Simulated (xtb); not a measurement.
# C2H6F2Hf (SMILES [CH3][Hf]([CH3])([F])[F]) at GFN2-xTB

Aim: the energy change on altering one bond length of C2H6F2Hf at GFN2-xTB, from 2 runs. 

The calculation is run with xtb 6.7.1.

3 further runs of the same task are left out: 3 set aside as unsound or not needed.

## 1. The molecule

C2H6F2Hf has 11 atoms, charge 0, and is taken as a singlet. SMILES: `[CH3][Hf]([CH3])([F])[F]`. The shape comes from GFN2-xTB, which is rough for such elements, and wasn't checked as a minimum.

Bond lengths: C1–Hf2 2.240 Å, Hf2–C3 2.238 Å, Hf2–F4 1.925 Å, Hf2–F5 1.925 Å, C1–H6 1.098 Å, C1–H7 1.104 Å, C1–H8 1.097 Å, C3–H9 1.097 Å, C3–H10 1.102 Å, C3–H11 1.100 Å. Some angles: C1–Hf2–C3 137.2°, C1–Hf2–F4 103.3°, C1–Hf2–F5 103.1°, C3–Hf2–F4 103.6°, C3–Hf2–F5 104.1°, F4–Hf2–F5 100.2°, Hf2–C1–H6 116.8°, Hf2–C1–H7 102.3°, Hf2–C1–H8 118.7°, Hf2–C3–H9 121.9°.

## 2. Energy and forces at GFN2-xTB

Contents of mol.coord:

```
$coord
     -3.660286119833      1.483189343435      0.691053946514  c
      0.169376152550      0.323710085148     -0.689750035488  hf
      3.351580460114     -2.109539067442      0.667394575434  c
     -0.491933504763     -0.927175225786     -4.040971447639  f
      1.756254768443      3.498960200573     -1.488669549196  f
     -3.717903869372      2.814879343459      2.281107302297  h
     -4.427855077133      2.522009588664     -0.947546473410  h
     -5.049915122837      0.007332137364      1.127901934744  h
      3.693072868095     -2.442338735250      2.684091398373  h
      5.071590281487     -1.185576376068     -0.059280708530  h
      3.306000265988     -3.985451294097     -0.225330943100  h
$end
```

The run is started by

```sh
xtb mol.coord --gfn 2 --json --grad | tee mol.out
```

What it wrote:

```text
* xtb version 6.7.1
[...]
          :  # basis functions                  32          :
[...]
          :  # electrons                        32          :
[...]
          :  Hamiltonian                  GFN2-xTB          :
[...]
          :  net charge                          0          :
          :  unpaired electrons                  0          :
[...]
   *** convergence criteria satisfied after 23 iterations ***
[...]
         ::                     SUMMARY                     ::
         :::::::::::::::::::::::::::::::::::::::::::::::::::::
         :: total energy             -18.424207462936 Eh    ::
         :: gradient norm              0.000888348481 Eh/a0 ::
         :: HOMO-LUMO gap              3.085234966534 eV    ::
         ::.................................................::
         :: SCC energy               -18.535998495411 Eh    ::
         :: -> isotropic ES            0.004484707374 Eh    ::
         :: -> anisotropic ES         -0.005289356871 Eh    ::
         :: -> anisotropic XC          0.000667800237 Eh    ::
         :: -> dispersion             -0.004024285298 Eh    ::
         :: repulsion energy           0.111791032475 Eh    ::
         :: add. restraining           0.000000000000 Eh    ::
         :: total charge               0.000000000000 e     ::
         :::::::::::::::::::::::::::::::::::::::::::::::::::::
[...]
        16        2.0000           -0.3681703             -10.0184 (HOMO)
        17                         -0.2547900              -6.9332 (LUMO)
[...]
     #   Z          covCN         q      C6AA      α(0)
     1   6          3.567    -0.309    28.016     7.707
     2  72          2.898     1.118   131.869    24.724
     3   6          3.567    -0.310    28.036     7.709
     4   9          0.637    -0.461    14.342     4.469
     5   9          0.637    -0.461    14.345     4.469
     6   1          0.924     0.065     2.145     2.290
     7   1          0.938     0.084     1.933     2.174
     8   1          0.924     0.062     2.173     2.305
     9   1          0.924     0.059     2.209     2.324
    10   1          0.933     0.081     1.963     2.191
    11   1          0.926     0.071     2.076     2.253
[...]
     #   Z sym  total        # sym  WBO       # sym  WBO       # sym  WBO
 ---------------------------------------------------------------------------
     1   6      3.853 --     8      0.936     6      0.933     7      0.911
                             2      0.798     3      0.144
     2  72      3.450 --     1      0.798     3      0.796     4      0.752
                             5      0.751
     3   6      3.853 --     9      0.940    11      0.926    10      0.915
                             2      0.796     1      0.144
     4   9      0.934 --     2      0.752
     5   9      0.934 --     2      0.751
     6   1      0.995 --     1      0.933
     7   1      0.990 --     1      0.911
     8   1      0.995 --     1      0.936
     9   1      0.996 --     3      0.940
    10   1      0.991 --     3      0.915
[...]
molecular dipole:
                 x           y           z       tot (Debye)
 q only:       -0.363      -0.756       1.631
   full:       -0.300      -0.657       1.401       4.007
molecular quadrupole (traceless):
[...]
          | TOTAL ENERGY              -18.424207462936 Eh   |
          | GRADIENT NORM               0.000888348481 Eh/α |
          | HOMO-LUMO GAP               3.085234966534 eV   |
           -------------------------------------------------
[...]
```

Standard error:

```text
normal termination of xtb
```

It took 0.038 s on 1 thread of Arm Neoverse N1, shared host.

## 3. The distorted shape

Contents of coord:

```
$coord angs
    -2.3920650     0.5403840     0.5579730  C
    -0.3654950    -0.0731860    -0.1727170  Hf
     1.3184550    -1.3608060     0.5454530  C
    -0.7154450    -0.7351260    -1.9461070  F
     0.4742450     1.6070840    -0.5954870  F
    -2.4225550     1.2450840     1.3993930  H
    -2.7982450     1.0901040    -0.3091370  H
    -3.1274250    -0.2406060     0.7891430  H
     1.4991650    -1.5369160     1.6126430  H
     2.6837700    -0.6273800    -0.0313700  H
     1.2943350    -2.3534960     0.0730430  H
$end
```

The run is started by

```sh
xtb coord --json --grad | tee run.log
```

What it wrote, shortened:

```text
* xtb version 6.7.1
[...]
          :  # basis functions                  32          :
[...]
          :  # electrons                        32          :
[...]
          :  Hamiltonian                  GFN2-xTB          :
[...]
          :  net charge                          0          :
          :  unpaired electrons                  0          :
[...]
   *** convergence criteria satisfied after 22 iterations ***
[...]
         ::                     SUMMARY                     ::
         :::::::::::::::::::::::::::::::::::::::::::::::::::::
         :: total energy             -18.362140737117 Eh    ::
         :: gradient norm              0.089644472300 Eh/a0 ::
         :: HOMO-LUMO gap              3.082518210714 eV    ::
         ::.................................................::
         :: SCC energy               -18.458494417351 Eh    ::
         :: -> isotropic ES            0.002565033334 Eh    ::
         :: -> anisotropic ES         -0.004096645163 Eh    ::
         :: -> anisotropic XC          0.001389052327 Eh    ::
         :: -> dispersion             -0.004468211432 Eh    ::
         :: repulsion energy           0.096353680233 Eh    ::
         :: add. restraining           0.000000000000 Eh    ::
         :: total charge              -0.000000000000 e     ::
         :::::::::::::::::::::::::::::::::::::::::::::::::::::
[...]
        16        2.0000           -0.3688538             -10.0370 (HOMO)
        17                         -0.2555734              -6.9545 (LUMO)
[...]
molecular dipole:
                 x           y           z       tot (Debye)
 q only:       -0.463      -0.873       1.712
   full:       -0.496      -0.808       1.526       4.567
molecular quadrupole (traceless):
[...]
          | TOTAL ENERGY              -18.362140737117 Eh   |
          | GRADIENT NORM               0.089644472300 Eh/α |
          | HOMO-LUMO GAP               3.082518210714 eV   |
           -------------------------------------------------
[...]
```

Standard error:

```text
normal termination of xtb
```

Wall time 0.039 s (1 thread of Arm Neoverse N1, shared host).

## 4. What came out

Level: GFN2-xTB.

| quantity | value |
| --- | --- |
| first shape: total energy | -18.42421 Eh |
| first shape: dipole moment | 4.01 D |
| first shape: HOMO energy | -10.02 eV |
| first shape: LUMO energy | -6.93 eV |
| first shape: HOMO–LUMO gap | 3.09 eV |
| first shape: dispersion energy | -10.57 kJ/mol |
| first shape: largest force on an atom | 0.037 eV/Å |
| first shape: mean polarisability (D4 model) | 62.6 bohr³ |
| distorted shape: total energy | -18.36214 Eh |
| distorted shape: dipole moment | 4.57 D |
| distorted shape: HOMO energy | -10.04 eV |
| distorted shape: LUMO energy | -6.95 eV |
| distorted shape: HOMO–LUMO gap | 3.08 eV |
| distorted shape: dispersion energy | -11.73 kJ/mol |
| distorted shape: largest force on an atom | 3.840 eV/Å |
| distorted shape: mean polarisability (D4 model) | 67.3 bohr³ |
| energy change with the C3–H10 bond stretched from 1.102 to 1.654 Å | 1.689 eV |

With the C3–H10 bond stretched from 1.102 to 1.654 Å the energy rises by 1.69 eV (39 kcal/mol). Mulliken charges (first shape) run from -0.46 on F5 to +1.12 on Hf2. Mulliken charges (distorted shape) run from -0.46 on F4 to +1.11 on Hf2.
